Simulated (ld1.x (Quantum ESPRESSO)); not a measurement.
**Ge: generating and testing an RRKJ potential**

Aim: build the potential from the settings below, then test how well it stands in for the atom: other configurations, scattering, ghost states and the plane-wave cutoff that it needs.

Method: ld1.x (Quantum ESPRESSO) 7.5, PBE, scalar-relativistic.

## (1) Starting point

The settings as typed:

| Quantity | Value |
| --- | --- |
| element | germanium (Ge, Z = 32) |
| type | norm-conserving RRKJ (Kleinman–Bylander form) |
| frozen core | [Ar] |
| valence charge | 14 |
| reference configuration | 3d10 4s2 4p1.75 (charge +0.25) |
| partial waves | 4p (bound): rc 1.60 bohr; 3d (bound): rc 0.95 bohr; 4s (bound): rc 1.60 bohr |
| local potential | the s channel |
| core correction | a·sin(br)/r model core inside 0.75 bohr |

The nodes and maxima of the atom's own shells, from an earlier all-electron run, set the scale for the radii.

All-electron outer shells of the reference configuration (PBE, scalar-relativistic, ld1.x):

```tsv
shell	level (eV)	outermost node (bohr)	outermost maximum (bohr)
3s	-170.53	0.26	0.54
3p	-117.66	0.23	0.54
3d	-31.35	–	0.50
4s	-13.61	0.77	1.73
4p	-5.59	0.82	2.19
```

## (2) The generation run

Input file Ge.in:

```
 &input
   title='Ge', zed=32., rel=1, dft='PBE', iswitch=3,
   config='[Ar] 3d10 4s2 4p1.75',
   nld=3, rlderiv=1.75, eminld=-4.0, emaxld=5.0, deld=0.02
 /
 &inputp
   pseudotype=2, tm=.false., lloc=0,
   nlcc=.true., rcore=0.75,
   file_pseudopw='Ge.UPF', file_wfcaegen='ae.wfc', file_wfcncgen='nc.wfc', file_beta='beta', file_chi='chi'
 /
3
4P  2  1   1.75   0.00  1.60  1.60  0.0
3D  3  2  10.00   0.00  0.95  0.95  0.0
4S  1  0   2.00   0.00  1.60  1.60  0.0
 &test
   configts(1)='3d10 4s2 4p1.75'
 /
```

Run with:

```console
ld1.x < Ge.in > Ge.out
```

The output, Ge.out (without the banner and most projector matrices):

```text
     Program LD1 v.7.5
     --------------------------- All-electron run ----------------------------

     Ge
     scalar relativistic calculation

     atomic number is 32.00
     dft =PBE   lsd =0 sic =0 latt =0  beta=0.20 tr2=1.0E-14
     Exchange-correlation= PBE
                           (   1   4   3   4   0   0   0)
     mesh =1207 r(mesh) = 100.41023 a.u. xmin = -7.00 dx = 0.01250
     1 Ry =  13.60569312 eV, c = 137.03599908

     n l     nl                  e(Ry)          e(Ha)          e(eV)
     1 0     1S 1( 2.00)      -805.7824      -402.8912    -10963.2285
     2 0     2S 1( 2.00)      -100.9752       -50.4876     -1373.8376
     2 1     2P 1( 6.00)       -88.2540       -44.1270     -1200.7563
     3 0     3S 1( 2.00)       -12.5339        -6.2670      -170.5328
     3 1     3P 1( 6.00)        -8.6480        -4.3240      -117.6626
     3 2     3D 1(10.00)        -2.3042        -1.1521       -31.3507
     4 0     4S 1( 2.00)        -1.0003        -0.5001       -13.6095
     4 1     4P 1( 1.75)        -0.4106        -0.2053        -5.5872

     final scf error:  6.1E-15 reached in  29 iterations

     Etot =   -4197.583057 Ry,   -2098.791528 Ha,  -57111.026929 eV

     Ekin =    4273.618560 Ry,    2136.809280 Ha,   58145.542652 eV
     Encl =  -10111.880887 Ry,   -5055.940443 Ha, -137579.148238 eV
     Eh   =    1799.577589 Ry,     899.788795 Ha,   24484.500432 eV
     Exc  =    -158.898320 Ry,     -79.449160 Ha,   -2161.921774 eV

     normalization and overlap integrals

     s(1S/1S) =  1.000000  <r> =   0.0470  <r2> =    0.0030  r(max) =   0.0309
     s(2S/2S) =  1.000000  <r> =   0.2100  <r2> =    0.0520  r(max) =   0.1754
     s(2P/2P) =  1.000000  <r> =   0.1837  <r2> =    0.0414  r(max) =   0.1418
     s(3S/3S) =  1.000000  <r> =   0.6242  <r2> =    0.4495  r(max) =   0.5402
     s(3P/3P) =  1.000000  <r> =   0.6470  <r2> =    0.4929  r(max) =   0.5402
     s(3D/3D) =  1.000000  <r> =   0.7363  <r2> =    0.6961  r(max) =   0.5012
     s(4S/4S) =  1.000000  <r> =   2.0958  <r2> =    5.0712  r(max) =   1.7277
     s(4P/4P) =  1.000000  <r> =   2.7936  <r2> =    9.2477  r(max) =   2.1908

     ------------------------ End of All-electron run ------------------------

     --------------------- Generating NC pseudopotential ---------------------

      Generating local pot.: lloc=0, matching radius rcloc =   1.6000

      Computing core charge for nlcc:

       r > 0.76 : true rho core
       r < 0.76 : rho core = a sin(br)/r    a=  21.79  b=   3.32

      Integrated core pseudo-charge :   7.44

      Wfc   4P  rcut= 1.583  Estimated cut-off energy=       67.60 Ry
      This function has    0 nodes for 0 < r <    1.583

      Wfc   3D  rcut= 0.960  Estimated cut-off energy=      254.44 Ry
      This function has    0 nodes for 0 < r <    0.960

     ------------------- End of pseudopotential generation -------------------

     [... the all-electron block is printed once more ...]


     Computing logarithmic derivative in   1.76039
     Computing logarithmic derivative in   1.76039
     Computing the partial wave expansion
       no projector for channel:   0
     R is outside the sphere for l=    1 j= 0.00
     R is outside the sphere for l=    2 j= 0.00

     ---------------------- Testing the pseudopotential ----------------------

     Ge
     scalar relativistic calculation

     atomic number is 32.00   valence charge is 14.00
     dft =PBE   lsd =0 sic =0 latt =0  beta=0.20 tr2=1.0E-14
     mesh =1207 r(mesh) = 100.41023 xmin = -7.00 dx = 0.01250

     n l     nl             e AE (Ry)        e PS (Ry)    De AE-PS (Ry)
     3 2     3D   1(10.00)       -2.30423       -2.30424        0.00000
     1 0     4S   1( 2.00)       -1.00028       -1.00028        0.00000
     2 1     4P   1( 1.75)       -0.41065       -0.41065       -0.00000

     eps = 8.8E-15  iter = 19

     Etot =   -4197.583057 Ry,   -2098.791528 Ha,  -57111.026929 eV
     Etotps =  -200.258146 Ry,    -100.129073 Ha,   -2724.650878 eV

     Ekin =     239.553405 Ry,     119.776702 Ha,    3259.290109 eV
     Encl =    -270.349249 Ry,    -135.174624 Ha,   -3678.288914 eV
     Ehrt =     163.028080 Ry,      81.514040 Ha,    2218.110024 eV
     Ecxc =     -46.084407 Ry,     -23.042203 Ha,    -627.010294 eV
     (Ecc =     -15.400508 Ry,      -7.700254 Ha,    -209.534580 eV)
     Epseu=    -286.405975 Ry,    -143.202987 Ha,   -3896.751804 eV

     ---------------------- End of pseudopotential test ----------------------
```

Wall time 2.6 s (1 thread of Neoverse-V1, shared host). This counts the later configuration tests of the new file too.

All-electron and pseudo partial waves u(r) = r·R(r), from the program's wave files:

```csv
r (bohr),4p AE,4p PS
0.080,0.1387,0.0024
0.160,0.1128,0.0095
0.240,-0.0289,0.0210
0.320,-0.1611,0.0362
0.400,-0.2373,0.0546
0.480,-0.2552,0.0756
0.560,-0.2285,0.0989
0.640,-0.1726,0.1242
0.720,-0.1003,0.1516
0.800,-0.0206,0.1813
0.880,0.0604,0.2135
0.960,0.1389,0.2484
1.040,0.2126,0.2857
1.120,0.2802,0.3252
1.200,0.3412,0.3661
1.280,0.3954,0.4073
1.360,0.4430,0.4474
1.440,0.4842,0.4853
1.520,0.5194,0.5195
1.600,0.5491,0.5491
1.680,0.5737,0.5737
1.760,0.5935,0.5935
1.840,0.6091,0.6091
1.920,0.6207,0.6207
2.000,0.6287,0.6287
2.080,0.6336,0.6336
```

## (3) Testing the new file in other configurations

Input file Ge.test.in:

```
 &input
   title='Ge', zed=32., rel=1, dft='PBE', iswitch=2,
   config='[Ar] 3d10 4s2 4p1.75'
 /
 &test
   file_pseudo='Ge.UPF', nconf=8,
   configts(1)='3d10 4s2 4p1.75',
   configts(2)='3d10 4s2 4p2',
   configts(3)='3d10 4s2 4p1',
   configts(4)='3d10 4s2 4p0',
   configts(5)='3d10 4s1 4p2',
   configts(6)='3d10 4s0 4p4',
   configts(7)='3d10 4s1 4p3',
   configts(8)='3d10 4s2 4p1.5'
 /
```

Run with:

```console
ld1.x < Ge.test.in > Ge.test.out
```

Ge.test.out, the pseudopotential blocks, each with the warnings that came before it:

```text
     Warning: n=3, l=2 expected 0 nodes, found 1
     ---------------------- Testing the pseudopotential ----------------------

     Ge
     scalar relativistic calculation

     atomic number is 32.00   valence charge is 14.00
     dft =PBE   lsd =0 sic =0 latt =0  beta=0.20 tr2=1.0E-14
     mesh =1207 r(mesh) = 100.41023 xmin = -7.00 dx = 0.01250

     n l     nl             e AE (Ry)        e PS (Ry)    De AE-PS (Ry)
     3 2     3D   1(10.00)       -2.30423       -2.30424        0.00000
     1 0     4S   1( 2.00)       -1.00028       -1.00028        0.00000
     2 1     4P   1( 1.75)       -0.41065       -0.41065       -0.00000

     eps = 4.5E-15  iter = 25

     Etot =   -4197.583057 Ry,   -2098.791528 Ha,  -57111.026928 eV
     Etotps =  -200.258145 Ry,    -100.129073 Ha,   -2724.650867 eV

     Ekin =     239.553407 Ry,     119.776704 Ha,    3259.290147 eV
     Encl =    -270.349249 Ry,    -135.174624 Ha,   -3678.288912 eV
     Ehrt =     163.028080 Ry,      81.514040 Ha,    2218.110031 eV
     Ecxc =     -46.084407 Ry,     -23.042203 Ha,    -627.010296 eV
     (Ecc =     -15.400508 Ry,      -7.700254 Ha,    -209.534580 eV)
     Epseu=    -286.405977 Ry,    -143.202989 Ha,   -3896.751838 eV

     ---------------------- End of pseudopotential test ----------------------

     ---------------------- Testing the pseudopotential ----------------------

     Ge
     [...]
     n l     nl             e AE (Ry)        e PS (Ry)    De AE-PS (Ry)
     3 2     3D   1(10.00)       -2.15431       -2.15496        0.00065
     1 0     4S   1( 2.00)       -0.86222       -0.86224        0.00002
     2 1     4P   1( 2.00)       -0.28630       -0.28630        0.00000

     eps = 7.7E-15  iter = 28

     Etot =   -4197.669992 Ry,   -2098.834996 Ha,  -57112.209742 eV
     Etotps =  -200.345092 Ry,    -100.172546 Ha,   -2725.833845 eV
     dEtot_ae =      -0.086935 Ry
     dEtot_ps =      -0.086947 Ry,   Delta E=       0.000012 Ry

     [...]
     ---------------------- End of pseudopotential test ----------------------

     ---------------------- Testing the pseudopotential ----------------------

     Ge
     [...]
     n l     nl             e AE (Ry)        e PS (Ry)    De AE-PS (Ry)
     3 2     3D   1(10.00)       -2.81637       -2.81326       -0.00311
     1 0     4S   1( 2.00)       -1.45956       -1.45956       -0.00000
     2 1     4P   1( 1.00)       -0.82628       -0.82629        0.00001

     eps = 5.3E-15  iter = 18

     Etot =   -4197.122869 Ry,   -2098.561434 Ha,  -57104.765750 eV
     Etotps =  -199.797896 Ry,     -99.898948 Ha,   -2718.388854 eV
     dEtot_ae =       0.460188 Ry
     dEtot_ps =       0.460249 Ry,   Delta E=      -0.000061 Ry

     [...]
     ---------------------- End of pseudopotential test ----------------------

     ---------------------- Testing the pseudopotential ----------------------

     Ge
     [...]
     n l     nl             e AE (Ry)        e PS (Ry)    De AE-PS (Ry)
     3 2     3D   1(10.00)       -3.61570       -3.60566       -0.01003  !
     1 0     4S   1( 2.00)       -2.14976       -2.15002        0.00026
     2 1     4P   1( 0.00)       -1.45571       -1.45591        0.00020

     eps = 5.4E-16  iter = 14

     Etot =   -4195.988126 Ry,   -2097.994063 Ha,  -57089.326796 eV
     Etotps =  -198.662925 Ry,     -99.331462 Ha,   -2702.946787 eV
     dEtot_ae =       1.594930 Ry
     dEtot_ps =       1.595220 Ry,   Delta E=      -0.000290 Ry

     [...]
     ---------------------- End of pseudopotential test ----------------------

     ---------------------- Testing the pseudopotential ----------------------

     Ge
     [...]
     n l     nl             e AE (Ry)        e PS (Ry)    De AE-PS (Ry)
     3 2     3D   1(10.00)       -2.94373       -2.94162       -0.00211
     1 0     4S   1( 1.00)       -1.53157       -1.53191        0.00034
     2 1     4P   1( 2.00)       -0.88375       -0.88380        0.00005

     eps = 8.4E-15  iter = 18

     Etot =   -4196.482228 Ry,   -2098.241114 Ha,  -57096.049396 eV
     Etotps =  -199.157077 Ry,     -99.578538 Ha,   -2709.670072 eV
     dEtot_ae =       1.100828 Ry
     dEtot_ps =       1.101068 Ry,   Delta E=      -0.000240 Ry

     [...]
     ---------------------- End of pseudopotential test ----------------------

     ---------------------- Testing the pseudopotential ----------------------

     Ge
     [...]
     n l     nl             e AE (Ry)        e PS (Ry)    De AE-PS (Ry)
     3 2     3D   1(10.00)       -2.40106       -2.40339        0.00233
     1 0     4S   1( 0.00)       -0.99555       -0.99612        0.00057
     2 1     4P   1( 4.00)       -0.38263       -0.38264        0.00001

     eps = 8.5E-15  iter = 27

     Etot =   -4196.479660 Ry,   -2098.239830 Ha,  -57096.014458 eV
     Etotps =  -199.154153 Ry,     -99.577076 Ha,   -2709.630289 eV
     dEtot_ae =       1.103396 Ry
     dEtot_ps =       1.103992 Ry,   Delta E=      -0.000596 Ry

     [...]
     ---------------------- End of pseudopotential test ----------------------

     ---------------------- Testing the pseudopotential ----------------------

     Ge
     [...]
     n l     nl             e AE (Ry)        e PS (Ry)    De AE-PS (Ry)
     3 2     3D   1(10.00)       -2.28210       -2.28315        0.00105
     1 0     4S   1( 1.00)       -0.93246       -0.93268        0.00022
     2 1     4P   1( 3.00)       -0.33685       -0.33683       -0.00002

     eps = 8.3E-15  iter = 28

     Etot =   -4197.084042 Ry,   -2098.542021 Ha,  -57104.237489 eV
     Etotps =  -199.758970 Ry,     -99.879485 Ha,   -2717.859245 eV
     dEtot_ae =       0.499015 Ry
     dEtot_ps =       0.499175 Ry,   Delta E=      -0.000160 Ry

     [...]
     ---------------------- End of pseudopotential test ----------------------

     ---------------------- Testing the pseudopotential ----------------------

     Ge
     [...]
     n l     nl             e AE (Ry)        e PS (Ry)    De AE-PS (Ry)
     3 2     3D   1(10.00)       -2.46527       -2.46443       -0.00084
     1 0     4S   1( 2.00)       -1.14653       -1.14653       -0.00001
     2 1     4P   1( 1.50)       -0.54268       -0.54267       -0.00000

     eps = 4.7E-15  iter = 22

     Etot =   -4197.464058 Ry,   -2098.732029 Ha,  -57109.407861 eV
     Etotps =  -200.139128 Ry,    -100.069564 Ha,   -2723.031551 eV
     dEtot_ae =       0.118999 Ry
     dEtot_ps =       0.119018 Ry,   Delta E=      -0.000018 Ry

     [...]
     ---------------------- End of pseudopotential test ----------------------
```

Excitation and ionisation energies from 3d10 4s2 4p1.75, with the error of the potential. The frozen-core shift comes from a second all-electron run, not shown, with the core orbitals held at their reference shape; it is that run's ΔE less the relaxed one.

| valence configuration | charge | ΔE all-electron (eV) | error AE − PS (meV) | frozen-core shift (meV) |
| --- | --- | --- | --- | --- |
| 3d10 4s2 4p2 | 0 | -1.183 | +0.2 | -0.1 |
| 3d10 4s2 4p1 | +1 | 6.261 | -0.8 | +0.7 |
| 3d10 4s2 4p0 | +2 | 21.700 | -3.9 | +2.7 |
| 3d10 4s1 4p2 | +1 | 14.978 | -3.3 | +1.6 |
| 3d10 4s0 4p4 | 0 | 15.012 | -8.1 | +2.1 |
| 3d10 4s1 4p3 | 0 | 6.789 | -2.2 | +0.7 |
| 3d10 4s2 4p1.5 | +0.5 | 1.619 | -0.2 | +0.2 |

## (4) Scattering by logarithmic derivatives

Taken from the files of the generation run. The phase is arctan(r·u′/u) with u = r·R, unwrapped, with energies in Ry. A pole is an energy at which the radial function vanishes at the test radius. The pseudo phase is shifted by a multiple of π to meet the all-electron one at the reference energy. Levels narrower than the energy grid can be missing from the poles. The last column is the largest difference on the grid between −1 and +1 Ry.

```tsv
channel	radius (bohr)	reference (Ry)	poles AE	poles PS	window around the reference with phases within 0.05 rad (Ry)	largest difference near zero (rad)
s	1.76	-1.00	3.97	3.52	the whole range	0.010
p	1.76	-0.41	none	none	the whole range	0.002
d	1.76	-2.30	-2.08	-2.07	below -0.1	0.099
```

Phases (rad) along the scan:

```csv
E (Ry),d AE,d PS,p AE,p PS
-4.00,1.256,1.265,1.248,1.244
-3.52,1.211,1.224,1.221,1.217
-3.04,1.113,1.131,1.188,1.185
-2.56,0.476,0.515,1.145,1.143
-2.08,-1.568,-1.562,1.088,1.087
-1.60,-1.754,-1.739,1.010,1.009
-1.12,-1.828,-1.804,0.895,0.895
-0.64,-1.881,-1.847,0.717,0.717
-0.16,-1.934,-1.886,0.426,0.426
0.32,-1.994,-1.927,-0.014,-0.016
0.80,-2.071,-1.972,-0.502,-0.504
1.28,-2.179,-2.027,-0.863,-0.865
1.76,-2.340,-2.096,-1.087,-1.089
2.24,-2.598,-2.189,-1.228,-1.228
2.72,-3.005,-2.318,-1.323,-1.322
3.20,-3.505,-2.505,-1.390,-1.388
3.68,-3.909,-2.776,-1.440,-1.437
4.16,-4.165,-3.136,-1.480,-1.476
4.64,-4.324,-3.521,-1.512,-1.507
```

## (5) Cutoff and ghost test in a Bessel basis

A separate test, outside the generator: the pseudo-atom's Hamiltonian at the reference potential is diagonalised in spherical Bessel functions j_l(qr) that vanish at 20 bohr, with q² up to the cutoff.

All-electron valence levels (Ry): 4p -0.4107, 3d -2.3042, 4s -1.0003. The lowest levels of each channel (Ry) by cutoff; the last column sums, over occupied levels, occupation times the distance from the level at 400 Ry. A positive value at high cutoff is not a bound level.

```csv
cutoff (Ry),p #1,d #1,s #1,f #1,Σ f·Δε (mRy)
8,-0.4042,0.0011,-0.9463,0.0714,23173.2
18,-0.4086,0.0009,-0.9945,0.0714,23066.9
35,-0.4101,0.0007,-0.9989,0.0714,23053.0
55,-0.4107,-0.0016,-1.0001,0.0714,23026.7
90,-0.4107,-0.8366,-1.0003,0.0714,14676.6
140,-0.4107,-2.2058,-1.0003,0.0714,984.8
200,-0.4107,-2.3034,-1.0003,0.0714,8.8
230,-0.4107,-2.3035,-1.0003,0.0714,7.5
300,-0.4107,-2.3042,-1.0003,0.0714,0.6
400,-0.4107,-2.3043,-1.0003,0.0714,0.0
```

The sum stays within 10 mRy from 200 Ry and within 1 mRy from 300 Ry. The sum leaves out empty levels, which can need more. Ghost test: no level below the all-electron spectrum of its channel (p, d, s, f tested).

## (6) What came out

| quantity | value |
| --- | --- |
| cutoffs for 10 and 1 mRy, occupied levels | 200 Ry and 300 Ry |
| bound ghosts | none found |
| largest test error (AE − PS) | -8.1 meV, for 3d10 4s0 4p4 |
| largest phase difference near zero energy, channels read | 0.099 rad |

What this shows: The worst unpolarised test, 3d10 4s0 4p4, is off by 8.1 meV on 15.0 eV; by total energies transferability rates as good. The potential is very hard: the looser tolerance needs 200 Ry. The slowest occupied level is 3d: taken alone it needs 200 Ry to come within 1 mRy, against 40 Ry for 4s. No bound ghost shows below the valence levels. Near zero energy the largest phase difference among the channels read is 0.10 rad, in the d channel. These are tests on the free atom; a crystal test is still owed.
